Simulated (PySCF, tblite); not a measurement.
# C5H12AsP: geometry, infrared bands and NMR shifts

Wanted: the infrared bands and NMR shifts of C5H12AsP (`C[C@@H]1CP1[As](C)C`), by calculation.

Computed with tblite 0.8.0 and PySCF 2.14.0, with density-fitted response routines of our own, on a single molecule in the gas phase. Atoms count from 0, in the outputs and in this text.

**1. The starting structure**

19 atoms, charge 0, multiplicity 1; geometry from: force field or distance geometry start.

Bonds of the start (Å): C0–C1 1.50, C1–C2 1.52, C2–P3 1.86, P3–As4 2.30, As4–C5 1.96, As4–C6 1.96, P3–C1 1.87, C0–H7 1.10, C0–H8 1.11, C0–H9 1.10, C1–H10 1.11, C2–H11 1.10, C2–H12 1.12, C5–H13 1.12, C5–H14 1.11, C5–H15 1.13, C6–H16 1.12, C6–H17 1.11, C6–H18 1.11.

**2. Relaxing the molecule with GFN2-xTB**

Job settings and geometry (Å):

```
{"job": {"kind": "relax", "xc": "GFN2-xTB", "basis": "xTB"}, "charge": 0, "multiplicity": 1}
C     -2.838400     0.641300    -0.985200
C     -1.640200    -0.193100    -0.631500
C     -1.679800    -0.997900     0.662600
P     -0.616300     0.529500     0.759500
As     1.656100     0.180600     0.709400
C      2.096500    -1.514900    -0.160500
C      2.584000     1.728300    -0.063400
H     -3.769200     0.127600    -0.692900
H     -2.768400     1.586100    -0.415900
H     -2.839800     0.883900    -2.057100
H     -1.071300    -0.665100    -1.456600
H     -1.130500    -1.946200     0.607200
H     -2.625300    -0.916700     1.249600
H      3.185800    -1.639400    -0.366200
H      1.468300    -1.647100    -1.067100
H      1.782500    -2.328600     0.552000
H      3.681300     1.718600     0.148100
H      2.132000     2.638000     0.395100
H      2.382900     1.824500    -1.149100
```

Command:

```
$ OMP_NUM_THREADS=1 python probes_run.py task.json out
```

The driver reads the jobs from task.json and runs them one after another.

Log:

```text
step      E/eV     max force
  0    -588.80589    2.782
  1    -589.04056    2.089
  2    -589.25599    0.925
  3    -589.31527    0.818
  4    -589.36887    0.368
  5    -589.38511    0.460
  6    -589.41393    0.517
  7    -589.43947    0.470
  8    -589.47480    0.433
  9    -589.51669    0.571
 10    -589.57448    0.639
 11    -589.62568    0.572
 12    -589.65596    0.415
 13    -589.67975    0.351
 14    -589.69884    0.249
 15    -589.71252    0.233
 16    -589.72255    0.204
 17    -589.73034    0.194
 18    -589.73678    0.178
 19    -589.74298    0.183
 20    -589.74894    0.200
 21    -589.75476    0.170
 22    -589.76072    0.178
 23    -589.76675    0.201
 24    -589.77315    0.232
 25    -589.78046    0.212
 26    -589.78855    0.242
 27    -589.79712    0.235
 28    -589.80530    0.162
 29    -589.81165    0.173
 30    -589.81654    0.163
 31    -589.82210    0.173
 32    -589.82890    0.192
 33    -589.83544    0.171
 34    -589.84082    0.178
 35    -589.84560    0.173
 36    -589.85080    0.182
 37    -589.85742    0.194
 38    -589.86467    0.169
 39    -589.87058    0.170
 40    -589.87446    0.134
 41    -589.87710    0.140
 42    -589.87906    0.157
 43    -589.88119    0.134
 44    -589.88348    0.097
 45    -589.88489    0.091
 46    -589.88728    0.138
 47    -589.88978    0.161
 48    -589.89316    0.158
 49    -589.89718    0.127
 50    -589.90152    0.158
 51    -589.90561    0.157
 52    -589.90922    0.170
 53    -589.91247    0.136
 54    -589.91502    0.133
 55    -589.91765    0.099
 56    -589.92013    0.141
 57    -589.92193    0.118
 58    -589.92392    0.087
 59    -589.92549    0.072
 60    -589.92652    0.071
 61    -589.92728    0.061
 62    -589.92817    0.067
 63    -589.92936    0.076
 64    -589.93081    0.080
 65    -589.93220    0.083
 66    -589.93333    0.068
 67    -589.93479    0.090
 68    -589.93651    0.092
 69    -589.93809    0.087
 70    -589.93917    0.069
 71    -589.93991    0.057
 72    -589.94057    0.051
 73    -589.94119    0.050
 74    -589.94164    0.055
 75    -589.94199    0.038
 76    -589.94228    0.032
 77    -589.94259    0.034
 78    -589.94291    0.040
 79    -589.94322    0.039
 80    -589.94349    0.047
 81    -589.94379    0.052
 82    -589.94421    0.054
 83    -589.94487    0.071
 84    -589.94578    0.083
 85    -589.94681    0.070
 86    -589.94776    0.062
 87    -589.94865    0.068
 88    -589.94960    0.076
 89    -589.95080    0.075
 90    -589.95195    0.078
 91    -589.95269    0.134
 92    -589.95364    0.056
 93    -589.95453    0.047
 94    -589.95539    0.042
 95    -589.95584    0.045
 96    -589.95622    0.042
 97    -589.95654    0.037
 98    -589.95702    0.042
 99    -589.95762    0.054
100    -589.95829    0.055
101    -589.95901    0.069
102    -589.95984    0.077
103    -589.96079    0.064
104    -589.96176    0.061
105    -589.96254    0.058
106    -589.96301    0.081
107    -589.96344    0.046
108    -589.96379    0.036
109    -589.96428    0.049
110    -589.96462    0.045
111    -589.96507    0.041
112    -589.96541    0.038
113    -589.96571    0.046
114    -589.96600    0.049
115    -589.96639    0.050
116    -589.96679    0.044
117    -589.96717    0.055
118    -589.96757    0.068
119    -589.96816    0.080
120    -589.96909    0.111
121    -589.97058    0.136
122    -589.97295    0.147
123    -589.97681    0.159
124    -589.98290    0.233
125    -589.99175    0.298
126    -590.00019    0.328
127    -589.99526    0.650
128    -589.98530    0.857
129    -589.97811    0.716
130    -590.01290    0.267
131    -590.00326    0.584
132    -590.02198    0.156
133    -590.02498    0.141
134    -590.03250    0.272
135    -590.03629    0.291
136    -590.04633    0.175
137    -590.05041    0.313
138    -590.05746    0.161
139    -590.06365    0.140
140    -590.06936    0.178
141    -590.07036    0.212
142    -590.07311    0.110
143    -590.07488    0.142
144    -590.07721    0.089
145    -590.08007    0.251
146    -590.08239    0.115
147    -590.08424    0.105
148    -590.08645    0.113
149    -590.08736    0.125
150    -590.08856    0.095
151    -590.08975    0.132
152    -590.09120    0.098
153    -590.09282    0.078
154    -590.09413    0.079
155    -590.09537    0.101
156    -590.09625    0.061
157    -590.09679    0.072
158    -590.09756    0.095
159    -590.09834    0.074
160    -590.09964    0.086
161    -590.10079    0.091
162    -590.10190    0.088
163    -590.10293    0.077
164    -590.10429    0.088
165    -590.10583    0.156
166    -590.10765    0.247
167    -590.10996    0.158
168    -590.11297    0.098
169    -590.11296    0.179
170    -590.11517    0.226
171    -590.11724    0.095
172    -590.11903    0.072
173    -590.12295    0.112
174    -590.12418    0.097
175    -590.12564    0.104
176    -590.12735    0.088
177    -590.12833    0.079
178    -590.12948    0.074
179    -590.13017    0.069
180    -590.13073    0.059
181    -590.13115    0.049
182    -590.13155    0.042
183    -590.13191    0.052
184    -590.13225    0.057
185    -590.13262    0.045
186    -590.13311    0.042
187    -590.13342    0.044
188    -590.13381    0.042
189    -590.13409    0.037
190    -590.13433    0.030
191    -590.13455    0.034
192    -590.13479    0.033
193    -590.13497    0.034
194    -590.13516    0.030
195    -590.13531    0.029
196    -590.13556    0.025
197    -590.13570    0.028
198    -590.13593    0.036
199    -590.13616    0.039
200    -590.13644    0.042
201    -590.13670    0.036
202    -590.13690    0.038
203    -590.13706    0.027
204    -590.13719    0.021
205    -590.13729    0.018
206    -590.13734    0.016
207    -590.13740    0.018
208    -590.13742    0.017
209    -590.13745    0.015
210    -590.13748    0.013
211    -590.13752    0.013
212    -590.13757    0.017
213    -590.13763    0.023
214    -590.13770    0.020
215    -590.13779    0.023
216    -590.13788    0.025
217    -590.13796    0.020
218    -590.13802    0.014
219    -590.13806    0.012
220    -590.13809    0.012
221    -590.13813    0.015
222    -590.13817    0.014
223    -590.13820    0.010
```

The steps of the relaxation: (not every step is listed)

```csv
step,energy from step 0 (eV),largest force (eV/Å)
0,0.0000,2.7820
1,-0.2347,2.0887
2,-0.4501,0.9248
3,-0.5094,0.8181
4,-0.5630,0.3677
5,-0.5792,0.4600
6,-0.6080,0.5175
7,-0.6336,0.4704
8,-0.6689,0.4335
29,-1.0058,0.1727
50,-1.0956,0.1583
71,-1.1340,0.0574
92,-1.1477,0.0563
113,-1.1598,0.0462
134,-1.2266,0.2722
155,-1.2895,0.1010
176,-1.3215,0.0875
197,-1.3298,0.0284
218,-1.3321,0.0145
219,-1.3322,0.0117
220,-1.3322,0.0123
221,-1.3322,0.0151
222,-1.3323,0.0145
223,-1.3323,0.0103
```

Close pairs (by a distance rule), those that changed most:

```csv
bond,before (Å),after (Å),change (Å)
C5–H15,1.126,1.089,-0.037
C2–H12,1.116,1.083,-0.033
C1–C2,1.524,1.495,-0.029
C6–H16,1.118,1.090,-0.028
C5–H13,1.116,1.090,-0.026
C6–H17,1.114,1.089,-0.025
P3–As4,2.300,2.322,+0.022
C5–H14,1.111,1.089,-0.022
```

The final coordinates are the input of the step that follows.

**3. Harmonic vibrations with GFN2-xTB**

Job settings and geometry (Å):

```
{"job": {"kind": "ir", "xc": "GFN2-xTB", "basis": "xTB"}, "charge": 0, "multiplicity": 1}
C     -2.934413    -0.416085    -1.004653
C     -1.700950    -0.489741    -0.140142
C     -1.581346     0.443655     1.021584
P     -0.392204     0.816479    -0.349420
As     1.402047    -0.444372     0.413893
C      2.098362    -0.859590    -1.389317
C      2.591160     1.097044     0.753285
H     -3.773118    -0.906685    -0.509720
H     -3.204482     0.620778    -1.194147
H     -2.766286    -0.908315    -1.960421
H     -1.345918    -1.506414     0.024788
H     -1.189935     0.059278     1.956785
H     -2.382016     1.161409     1.150308
H      3.116033    -1.241894    -1.313574
H      2.103269     0.030667    -2.016317
H      1.483704    -1.619360    -1.870312
H      3.620613     0.756074     0.858201
H      2.304284     1.604256     1.673642
H      2.541394     1.812067    -0.066432
```

Log:

```text
mode    cm-1     km/mol
  1      14.0      1.62
  2      87.7      0.24
  3     117.9      1.17
  4     126.7      0.44
  5     147.4      0.03
  6     174.7      0.73
  7     189.7      0.14
  8     193.1      0.55
  9     225.4      1.11
 10     245.5      0.82
 11     384.5      5.79
 12     400.1      0.80
 13     568.8     54.18
 14     570.4     33.79
 15     656.3      2.00
 16     680.6      6.80
 17     764.0      6.19
 18     799.8      3.51
 19     813.8     50.78
 20     828.5      2.10
 21     855.9     54.45
 22     883.2      4.39
 23     951.5      7.28
 24     980.2      2.32
 25     993.3     11.49
 26    1074.8     23.06
 27    1151.2      1.90
 28    1173.8      8.51
 29    1305.5      0.22
 30    1315.6      3.35
 31    1317.8      3.68
 32    1408.4      3.16
 33    1414.8      2.92
 34    1454.8      0.90
 35    1461.5      2.20
 36    1463.0      1.14
 37    1467.8      1.57
 38    1488.8      2.44
 39    1493.4      2.75
 40    2951.9     14.82
 41    2980.5      8.24
 42    2982.9      7.11
 43    2984.9     86.01
 44    2987.2     31.73
 45    2992.1     40.71
 46    2993.5     52.40
 47    2994.1      4.82
 48    3012.8      9.71
 49    3025.3     27.84
 50    3029.6     11.54
 51    3045.8     19.28
```

Which atoms move in the most intense modes:

```csv
cm⁻¹,km/mol,atoms
569,54.2,"C5 59 %, As4 17 %"
570,33.8,"C6 61 %, As4 15 %"
814,50.8,"H16 26 %, H18 19 %, H13 15 %, H14 10 %"
856,54.5,"H17 22 %, H15 22 %, H18 12 %, H14 12 %"
2985,86.0,"H16 52 %, H13 18 %, H18 12 %"
2987,31.7,"H14 39 %, H18 36 %, H16 13 %"
2992,40.7,"H17 43 %, H15 32 %"
2994,52.4,H7 87 %
```

**4. Nuclear shieldings: PBE0/pcSseg-1**

The job, as its differences from that of step 3:

```diff
@@ -1,2 +1,2 @@
-{"job": {"kind": "ir", "xc": "GFN2-xTB", "basis": "xTB"}, "charge": 0, "multiplicity": 1}
+{"job": {"kind": "nmr", "xc": "PBE0", "basis": "pcSseg-1"}, "charge": 0, "multiplicity": 1}
 C     -2.934413    -0.416085    -1.004653
```

Level: GIAO PBE0/pcSseg-1 NMR shielding, non-relativistic, gas phase.

Log:

```text
coarse grid: 69312 points
cycle   1  E = -2773.9930946496  dE = -2.836e-01  |g| = 8.043e-01  |ddm| = 3.993e+00
cycle   2  E = -2773.9708473300  dE =  2.225e-02  |g| = 7.336e-01  |ddm| = 8.743e-01
cycle   3  E = -2774.0538560380  dE = -8.301e-02  |g| = 1.378e-01  |ddm| = 6.451e-01
cycle   4  E = -2774.0582604284  dE = -4.404e-03  |g| = 4.373e-02  |ddm| = 2.181e-01
cycle   5  E = -2774.0587768869  dE = -5.165e-04  |g| = 1.089e-02  |ddm| = 6.341e-02
cycle   6  E = -2774.0588087290  dE = -3.184e-05  |g| = 2.238e-03  |ddm| = 1.442e-02
cycle   7  E = -2774.0588101821  dE = -1.453e-06  |g| = 6.480e-04  |ddm| = 3.763e-03
final grid: 145504 points
cycle   8  E = -2774.0588995462  dE = -2.673e-08  |g| = 8.074e-04  |ddm| = 2.327e-03
cycle   9  E = -2774.0588994026  dE =  1.436e-07  |g| = 1.084e-03  |ddm| = 1.930e-03
cycle  10  E = -2774.0588996928  dE = -2.901e-07  |g| = 1.400e-04  |ddm| = 1.268e-03
cycle  11  E = -2774.0588996980  dE = -5.191e-09  |g| = 1.118e-05  |ddm| = 1.724e-04
cycle  12  E = -2774.0588996980  dE = -2.865e-11  |g| = 5.094e-06  |ddm| = 1.806e-05
converged SCF energy = -2774.0588996980

GIAO shielding tensors (ppm)
atom      isotropic    diamagn.    paramagn.     s11        s22        s33       span
  0 C      164.301     243.683     -79.382    149.154    154.766    188.983     39.828
  1 C      166.692     257.413     -90.721    131.069    167.465    201.541     70.471
  2 C      168.328     257.205     -88.877    146.262    161.333    197.387     51.125
  3 P      554.147     968.809    -414.662    299.793    399.260    963.387    663.593
  4 As    1392.982    2878.833   -1485.851   1260.780   1381.966   1536.201    275.421
  5 C      172.913     249.590     -76.677    159.898    169.354    189.487     29.589
  6 C      173.211     249.046     -75.834    161.900    167.812    189.922     28.023
  7 H       29.878      27.199       2.678     24.330     26.796     38.508     14.177
  8 H       31.345      29.439       1.906     26.126     29.172     38.736     12.610
  9 H       29.823      28.765       1.058     24.344     27.677     37.449     13.105
 10 H       30.151      34.372      -4.221     22.387     30.776     37.291     14.905
 11 H       30.257      33.172      -2.915     23.396     28.681     38.694     15.299
 12 H       30.961      32.763      -1.802     25.175     26.476     41.231     16.056
 13 H       30.757      29.741       1.017     25.160     27.078     40.034     14.874
 14 H       30.517      31.270      -0.752     25.783     28.672     37.097     11.315
 15 H       30.637      31.213      -0.576     24.906     28.585     38.418     13.512
 16 H       30.796      29.378       1.418     25.205     27.180     40.002     14.797
 17 H       30.634      30.447       0.187     25.035     28.012     38.855     13.820
 18 H       30.547      30.928      -0.380     25.482     28.881     37.279     11.796
```

It took 21 s on 1 thread of AMD EPYC 9R45, shared host; peak memory 0.88 GiB.

The references, computed at this level on geometries of the same kind, shield at (ppm): ¹H TMS 31.72, ¹³C TMS 186.9, ³¹P H3PO4 318.4, ⁷⁵As AsH3 1989. Their shielding less the atom's gives the shift. The references are single molecules in the gas phase, so shifts against H2O, NH3, PH3, H3PO4 or CFCl3 are not on the usual liquid scales and can be off by tens of ppm. Shifts against hydride references such as AlH4− lie on their own scale. Atoms listed in one row are averaged.

```csv
atoms,environment,σ (ppm),δ (ppm)
C0,methyl carbon,164.3,22.6
C1,three-membered-ring carbon,166.7,20.2
C2,three-membered-ring carbon,168.3,18.6
"C5, C6",methyl carbon bonded to As,173.1,13.9
H10,hydrogen on a three-membered-ring carbon,30.15,1.57
H11,hydrogen on a three-membered-ring carbon,30.26,1.46
"H7, H8, H9",hydrogen on a methyl carbon,30.35,1.37
"H13, H14, H15, H16, H17, H18",hydrogen on a methyl carbon bonded to As,30.65,1.07
H12,hydrogen on a three-membered-ring carbon,30.96,0.76
P3,"phosphorus bonded to 2 C, As, in a 3-membered ring",554.1,-235.8
As4,"arsenic bonded to 2 C, P",1393,596
```

The run also stored atomic charges by several schemes (e):

```csv
atoms,Mulliken,IAO,Hirshfeld,ESP fit
C0,-0.17,-0.41,-0.12,-0.47
C1,-0.47,-0.24,-0.07,0.10
C2,-0.31,-0.42,-0.13,-0.32
P3,0.23,0.15,0.04,-0.12
As4,-0.12,0.35,0.17,-0.10
"C5, C6",-0.40,-0.61,-0.18,-0.21
```

Mayer bond orders: C0–C1 1.03, C1–C2 0.94, C2–P3 0.92, P3–As4 0.98, As4–C5 1.01, As4–C6 1.01, P3–C1 0.91.

Ring of atoms C1, C2, P3: NICS(0) -40.8, NICS(1) -9.9, NICS(1)zz -24.9 ppm (means of both faces).

In rings of three or four atoms NICS is ruled by the nearby σ bonds, so it says little on aromaticity.

**5. What came out**

| quantity | value |
| --- | --- |
| strongest single infrared mode (GFN2-xTB) | 2985 cm⁻¹, 86 km/mol |
| zero-point energy (GFN2-xTB) | 96.7 kcal/mol |
| ¹³C shifts against TMS (PBE0/pcSseg-1, means over atoms taken as alike) | 22.6, 20.2, 18.6, 13.9 ppm |
| ¹H shifts against TMS (PBE0/pcSseg-1, means over atoms taken as alike) | 1.57, 1.46, 1.37, 1.07, 0.76 ppm |
| ³¹P shifts against H3PO4 (PBE0/pcSseg-1) | -235.8 ppm |
| ⁷⁵As shifts against AsH3 (PBE0/pcSseg-1) | 596 ppm |

Relaxing lowered the energy by 1.332 eV in 223 steps; the close pair that moved most is C5–H15, from 1.126 to 1.089 Å. No mode is imaginary among the 51: a minimum at this level. GFN2-xTB is a fitted tight-binding method: band positions and strengths are rough. Its intensities can rank the bands wrongly. At PBE0/pcSseg-1: The widest tensor belongs to P3: span 664 ppm, with a paramagnetic part of -415 ppm. Spin-orbit coupling is left out, which matters for shieldings and couplings at and beside the heavy atoms.
